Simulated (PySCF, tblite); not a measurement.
# C7H9BO2: geometry, infrared bands and NMR shifts

Wanted: the infrared bands and NMR shifts of C7H9BO2 (`B1C[C@H](c2ccco2)CO1`), by calculation.

Programs: tblite 0.8.0 and PySCF 2.14.0, with density-fitted response routines of our own. Each step states its level of theory. These are calculated values for one molecule in the gas phase, unless marked as measured. Atoms are numbered from 0 throughout.

## Step 1: The starting structure

19 atoms, charge 0, multiplicity 1; geometry from: force field or distance geometry start.

Bonds of the start (Å): B0–C1 1.59, C1–C2 1.53, C2–C3 1.47, C3–C4 1.41, C4–C5 1.37, C5–C6 1.40, C6–O7 1.32, C2–C8 1.52, C8–O9 1.40, O9–B0 1.46, O7–C3 1.31, B0–H10 1.19, C1–H11 1.09, C1–H12 1.12, C2–H13 1.09, C4–H14 1.08, C5–H15 1.09, C6–H16 1.08, C8–H17 1.11, C8–H18 1.10.

## Step 2: Geometry optimisation with GFN2-xTB

Job settings and geometry (Å):

```
{"job": {"kind": "relax", "xc": "GFN2-xTB", "basis": "xTB"}, "charge": 0, "multiplicity": 1}
B     -2.849700     0.737800     0.057900
C     -1.351100     1.221400     0.257200
C     -0.714600    -0.169300     0.238400
C      0.749400    -0.140900     0.116600
C      1.674700    -0.770100     0.969800
C      2.930500    -0.495100     0.493500
C      2.725400     0.302900    -0.636300
O      1.433300     0.482100    -0.808600
C     -1.405100    -0.721500    -0.992100
O     -2.742000    -0.318800    -0.944000
H     -3.573000     0.614100     0.996700
H     -0.999100     1.754400    -0.631000
H     -1.198000     1.755000     1.225600
H     -1.081300    -0.749600     1.090900
H      1.365100    -1.350600     1.830800
H      3.881400    -0.820400     0.923500
H      3.471500     0.732800    -1.289600
H     -0.953400    -0.234300    -1.878400
H     -1.373800    -1.820700    -1.028300
```

Run with:

```
$ OMP_NUM_THREADS=1 python probes_run.py task.json out
```

One launch serves the whole session: the jobs run in the order shown.

What it wrote:

```text
step      E/eV     max force
  0    -787.30867    3.182
  1    -787.71970    1.472
  2    -787.82590    1.089
  3    -787.93003    1.216
  4    -788.01841    0.957
  5    -788.07653    0.734
  6    -788.12679    0.731
  7    -788.17441    0.711
  8    -788.21699    0.567
  9    -788.25246    0.602
 10    -788.28549    0.595
 11    -788.31859    0.603
 12    -788.35119    0.490
 13    -788.37791    0.332
 14    -788.39444    0.279
 15    -788.40361    0.250
 16    -788.41195    0.249
 17    -788.41963    0.200
 18    -788.42572    0.251
 19    -788.43080    0.248
 20    -788.43647    0.252
 21    -788.44350    0.234
 22    -788.45062    0.197
 23    -788.45693    0.178
 24    -788.46184    0.192
 25    -788.46691    0.179
 26    -788.47289    0.218
 27    -788.48075    0.231
 28    -788.49173    0.302
 29    -788.50586    0.304
 30    -788.51972    0.269
 31    -788.53077    0.282
 32    -788.53852    0.222
 33    -788.54417    0.160
 34    -788.54887    0.169
 35    -788.55436    0.194
 36    -788.55904    0.156
 37    -788.56290    0.151
 38    -788.56468    0.139
 39    -788.56735    0.140
 40    -788.57067    0.139
 41    -788.57307    0.110
 42    -788.57505    0.107
 43    -788.57655    0.087
 44    -788.57761    0.080
 45    -788.57845    0.066
 46    -788.57916    0.062
 47    -788.57972    0.051
 48    -788.58014    0.042
 49    -788.58042    0.037
 50    -788.58069    0.036
 51    -788.58088    0.034
 52    -788.58104    0.030
 53    -788.58121    0.030
 54    -788.58138    0.027
 55    -788.58151    0.023
 56    -788.58158    0.019
 57    -788.58165    0.024
 58    -788.58173    0.023
 59    -788.58182    0.019
 60    -788.58189    0.017
 61    -788.58195    0.014
 62    -788.58199    0.015
 63    -788.58204    0.013
 64    -788.58207    0.013
 65    -788.58210    0.012
 66    -788.58212    0.011
 67    -788.58214    0.012
 68    -788.58216    0.013
 69    -788.58218    0.010
```

Hardware: 1 thread of Arm Neoverse N1, shared host.

Step by step: (not every step is listed)

```tsv
step	energy from step 0 (eV)	largest force (eV/Å)
0	0.0000	3.1822
1	-0.4110	1.4722
2	-0.5172	1.0892
3	-0.6214	1.2156
4	-0.7097	0.9575
5	-0.7679	0.7339
6	-0.8181	0.7311
7	-0.8657	0.7114
8	-0.9083	0.5673
13	-1.0692	0.3317
18	-1.1170	0.2513
23	-1.1483	0.1776
28	-1.1831	0.3019
33	-1.2355	0.1598
38	-1.2560	0.1392
43	-1.2679	0.0866
48	-1.2715	0.0424
53	-1.2725	0.0297
58	-1.2731	0.0230
63	-1.2734	0.0133
64	-1.2734	0.0128
65	-1.2734	0.0122
66	-1.2735	0.0114
67	-1.2735	0.0115
68	-1.2735	0.0131
69	-1.2735	0.0099
```

Close pairs (by a distance rule), those that changed most:

```tsv
bond	before (Å)	after (Å)	change (Å)
B0–O9	1.460	1.331	-0.129
C4–C5	1.371	1.417	+0.046
C3–O7	1.308	1.352	+0.043
C3–C4	1.407	1.364	-0.043
C5–C6	1.398	1.358	-0.040
C2–C8	1.515	1.547	+0.032
C6–O7	1.316	1.345	+0.029
C1–H12	1.116	1.088	-0.028
```

The final coordinates are the input of the step that follows.

## Step 3: Vibrational analysis with GFN2-xTB

Job settings and geometry (Å):

```
{"job": {"kind": "ir", "xc": "GFN2-xTB", "basis": "xTB"}, "charge": 0, "multiplicity": 1}
B     -2.748226     0.869160    -0.225420
C     -1.388532     1.066821     0.586229
C     -0.713817    -0.308810     0.375907
C      0.764077    -0.241192     0.217905
C      1.774722    -0.764991     0.969633
C      2.983541    -0.371396     0.343117
C      2.617738     0.361577    -0.740247
O      1.278556     0.446889    -0.825661
C     -1.419566    -0.868601    -0.881880
O     -2.670845    -0.217798    -0.990505
H     -3.713234     1.524119    -0.239244
H     -0.783770     1.849591     0.122788
H     -1.471826     1.313141     1.642462
H     -0.933886    -0.954143     1.230829
H      1.672211    -1.356082     1.856777
H      3.979632    -0.604866     0.658951
H      3.188286     0.857919    -1.499855
H     -0.840060    -0.644522    -1.784232
H     -1.584804    -1.947566    -0.825017
```

What it wrote:

```text
mode    cm-1     km/mol
  1      38.2      0.02
  2      69.6      1.90
  3     119.5      0.02
  4     204.5      2.59
  5     319.3      3.33
  6     359.5      1.77
  7     364.1      0.55
  8     527.1      0.93
  9     587.7      1.00
 10     647.7      3.39
 11     666.7      5.41
 12     700.6     11.34
 13     746.3      0.55
 14     763.5      9.24
 15     821.2      8.77
 16     844.3      0.94
 17     850.1     27.26
 18     859.8      3.73
 19     863.3     56.19
 20     907.3     10.39
 21     951.6      1.30
 22     969.0     21.00
 23     992.0     10.44
 24    1044.8     15.08
 25    1065.7      5.00
 26    1072.3    138.71
 27    1096.8      3.41
 28    1122.3      7.61
 29    1138.6      4.83
 30    1187.7     16.20
 31    1205.0     14.48
 32    1216.8     11.24
 33    1248.6     72.99
 34    1263.6     13.51
 35    1280.4      9.53
 36    1294.4     59.95
 37    1335.8     90.54
 38    1375.5     14.53
 39    1464.1      4.59
 40    1469.1      1.25
 41    1495.1     35.04
 42    1594.8      8.20
 43    2679.3    162.80
 44    2927.1     18.70
 45    2954.6     22.35
 46    2961.2     36.57
 47    2976.7     41.37
 48    3023.3     38.12
 49    3167.7      3.94
 50    3178.6     23.81
 51    3189.0     20.81
```

Hardware: 1 thread of Arm Neoverse N1, shared host.

The strongest bands and the atoms that carry them (share of the mass-weighted mode):

```tsv
cm⁻¹	km/mol	atoms
863	56.2	H10 30 %, B0 21 %, C1 19 %, H11 14 %
1072	138.7	O9 30 %, H10 25 %, C8 18 %, B0 17 %
1249	73.0	B0 21 %, H18 17 %, H17 17 %, C8 13 %
1294	60.0	H13 32 %, C2 25 %
1336	90.5	H17 25 %, B0 21 %, O9 20 %, H18 17 %
2679	162.8	H10 92 %
2977	41.4	H11 85 %
3023	38.1	H12 90 %
```

## Step 4: NMR shieldings: PBE0/pcSseg-1

Same as in step 3 but for these lines:

```diff
@@ -1,2 +1,2 @@
-{"job": {"kind": "ir", "xc": "GFN2-xTB", "basis": "xTB"}, "charge": 0, "multiplicity": 1}
+{"job": {"kind": "nmr", "xc": "PBE0", "basis": "pcSseg-1"}, "charge": 0, "multiplicity": 1}
 B     -2.748226     0.869160    -0.225420
```

With the program's defaults for keys left out, this is: GIAO PBE0/pcSseg-1 NMR shielding, non-relativistic, gas phase.

What it wrote:

```text
coarse grid: 16440 points
cycle   1  E = -446.7319650059  dE =  1.898e+00  |g| = 6.949e-01  |ddm| = 4.064e+00
cycle   2  E = -446.6426644190  dE =  8.930e-02  |g| = 9.997e-01  |ddm| = 1.209e+00
cycle   3  E = -446.8261458875  dE = -1.835e-01  |g| = 1.316e-01  |ddm| = 7.378e-01
cycle   4  E = -446.8293059330  dE = -3.160e-03  |g| = 4.629e-02  |ddm| = 1.325e-01
cycle   5  E = -446.8297503201  dE = -4.444e-04  |g| = 1.220e-02  |ddm| = 4.544e-02
cycle   6  E = -446.8297784794  dE = -2.816e-05  |g| = 4.939e-03  |ddm| = 1.290e-02
cycle   7  E = -446.8297839618  dE = -5.482e-06  |g| = 9.593e-04  |ddm| = 4.449e-03
final grid: 160432 points
cycle   8  E = -446.9097303780  dE = -4.606e-05  |g| = 1.363e-02  |ddm| = 4.676e-02
cycle   9  E = -446.9096835059  dE =  4.687e-05  |g| = 2.128e-02  |ddm| = 2.291e-02
cycle  10  E = -446.9097655283  dE = -8.202e-05  |g| = 2.199e-03  |ddm| = 1.404e-02
cycle  11  E = -446.9097666274  dE = -1.099e-06  |g| = 3.932e-04  |ddm| = 2.242e-03
cycle  12  E = -446.9097666539  dE = -2.650e-08  |g| = 2.188e-04  |ddm| = 5.118e-04
cycle  13  E = -446.9097666646  dE = -1.069e-08  |g| = 4.178e-05  |ddm| = 1.911e-04
cycle  14  E = -446.9097666648  dE = -2.758e-10  |g| = 1.957e-05  |ddm| = 4.019e-05
converged SCF energy = -446.9097666648

GIAO shielding tensors (ppm)
atom      isotropic    diamagn.    paramagn.     s11        s22        s33       span
  0 B       50.300     195.678    -145.378     13.302     46.176     91.421     78.120
  1 C      153.800     252.238     -98.438    133.623    148.213    179.562     45.939
  2 C      144.502     248.374    -103.872    121.233    152.783    159.490     38.257
  3 C       25.646     254.734    -229.088    -51.479     30.399     98.018    149.497
  4 C       72.227     253.482    -181.254    -13.938     75.182    155.437    169.375
  5 C       69.450     259.613    -190.163    -18.829     66.222    160.956    179.786
  6 C       40.579     249.228    -208.649    -38.682     52.950    107.470    146.152
  7 O       41.003     398.835    -357.831   -104.777    -31.652    259.438    364.216
  8 C      105.201     250.038    -144.837     58.977     99.764    156.863     97.885
  9 O      105.650     391.238    -285.588   -111.961    152.720    276.192    388.153
 10 H       26.349      28.560      -2.210     24.684     25.626     28.738      4.054
 11 H       30.203      31.533      -1.330     25.043     30.885     34.681      9.638
 12 H       29.969      30.938      -0.969     25.532     28.556     35.820     10.288
 13 H       28.365      33.689      -5.324     24.902     26.482     33.710      8.807
 14 H       25.276      33.903      -8.627     22.922     24.949     27.956      5.034
 15 H       25.168      31.034      -5.866     23.359     25.518     26.627      3.268
 16 H       24.209      29.599      -5.390     21.246     25.083     26.299      5.052
 17 H       26.933      31.331      -4.398     22.235     28.235     30.329      8.095
 18 H       27.009      30.359      -3.350     22.947     27.349     30.731      7.784
```

Run time: 78 s. Hardware: 1 thread of Arm Neoverse N1, shared host; peak memory 0.96 GiB.

Shifts follow as δ = σ(reference) − σ, with reference shieldings (ppm) from runs at the same level and on the same kind of geometry: ¹H TMS 31.72, ¹³C TMS 186.9, ¹⁷O H2O 336.1, ¹¹B BF3·OEt2 100.1. The references are single molecules in the gas phase, so shifts against H2O, NH3, PH3, H3PO4 or CFCl3 are not on the usual liquid scales and can be off by tens of ppm.

```tsv
atoms	environment	σ (ppm)	δ (ppm)	δ scaled to CDCl3
C3	substituted aromatic carbon next to the ring oxygen	25.6	161.3	155.5
C6	aromatic CH next to the ring oxygen	40.6	146.3	140.9
C5	aromatic CH	69.4	117.5	112.7
C4	aromatic CH	72.2	114.7	110.0
C8	sp3 CH2 bonded to O	105.2	81.7	77.8
C2	sp3 CH on an aromatic ring	144.5	42.4	39.5
C1	sp3 CH2 bonded to B	153.8	33.1	30.4
H16	hydrogen on an aromatic CH next to the ring oxygen	24.21	7.51	7.18
H15	hydrogen on an aromatic CH	25.17	6.55	6.28
H14	hydrogen on an aromatic CH	25.28	6.44	6.18
H10	hydrogen on a boron bonded to C, O, in a 5-membered ring	26.35	5.37	–
H17	hydrogen on an sp3 CH2 bonded to O	26.93	4.78	4.62
H18	hydrogen on an sp3 CH2 bonded to O	27.01	4.71	4.54
H13	hydrogen on an sp3 CH on an aromatic ring	28.36	3.35	3.27
H12	hydrogen on an sp3 CH2 bonded to B	29.97	1.75	1.75
H11	hydrogen on an sp3 CH2 bonded to B	30.20	1.51	1.53
B0	boron bonded to C, O, H, in a 5-membered ring	50.3	49.8	–
O7	aromatic ring oxygen	41.0	295.1	–
O9	oxygen bonded to C, B, in a 5-membered ring	105.7	230.4	–
```

The scaled column applies a straight-line fit of computed shieldings to shifts measured in CDCl3 (root-mean-square error 0.16 ppm for H, 1.9 ppm for C).

Charges from the same density, by scheme (e):

```tsv
atoms	Mulliken	IAO	Hirshfeld	ESP fit
B0	0.41	0.26	0.18	0.41
C1	-0.37	-0.43	-0.15	-0.33
C2	-0.36	-0.13	-0.03	0.18
C3	0.25	0.16	0.06	-0.02
C4	-0.15	-0.23	-0.10	-0.27
C5	-0.15	-0.22	-0.09	-0.15
C6	0.15	0.00	0.00	-0.17
O7	-0.39	-0.24	-0.05	-0.05
C8	0.16	-0.06	0.01	0.09
O9	-0.45	-0.36	-0.16	-0.39
```

Mayer bond orders: B0–C1 0.95, C1–C2 1.01, C2–C3 0.95, C3–C4 1.56, C4–C5 1.26, C5–C6 1.62, C6–O7 1.08, C2–C8 1.01, C8–O9 0.87, O9–B0 1.28, O7–C3 1.04.

Ring of atoms B0, C1, C2, C8, O9: NICS(0) -2.5, NICS(1) -2.4, NICS(1)zz -3.7 ppm (means of both faces).

Ring of atoms C3, C4, C5, C6, O7: NICS(0) -11.4, NICS(1) -10.0, NICS(1)zz -25.4 ppm (means of both faces).

## Step 5: What came out

```
                                   quantity                                                     value
  strongest single infrared mode (GFN2-xTB)                                     2679 cm⁻¹, 163 km/mol
               zero-point energy (GFN2-xTB)                                             93.2 kcal/mol
     ¹³C shifts against TMS (PBE0/pcSseg-1)          161.3, 146.3, 117.5, 114.7, 81.7, 42.4, 33.1 ppm
      ¹H shifts against TMS (PBE0/pcSseg-1)  7.51, 6.55, 6.44, 5.37, 4.78, 4.71, 3.35, 1.75, 1.51 ppm
¹¹B shifts against BF3·OEt2 (PBE0/pcSseg-1)                                                  49.8 ppm
     ¹⁷O shifts against H2O (PBE0/pcSseg-1)                                          295.1, 230.4 ppm
```

What this shows: Over 69 steps the energy fell by 1.274 eV; of the close pairs, B0–O9 changed most, 1.460 to 1.331 Å. All 51 modes are real, so the xTB geometry is a minimum. The strongest single mode, at 2679 cm⁻¹, moves mainly H10. GFN2-xTB is a fitted tight-binding method: band positions and strengths are rough. Its intensities can rank the bands wrongly. At PBE0/pcSseg-1: The largest span, 388 ppm, is at O9, where the paramagnetic term is -286 ppm. NICS(1)zz of -25 ppm above the planar ring from C3 marks a diatropic (aromatic) ring current.
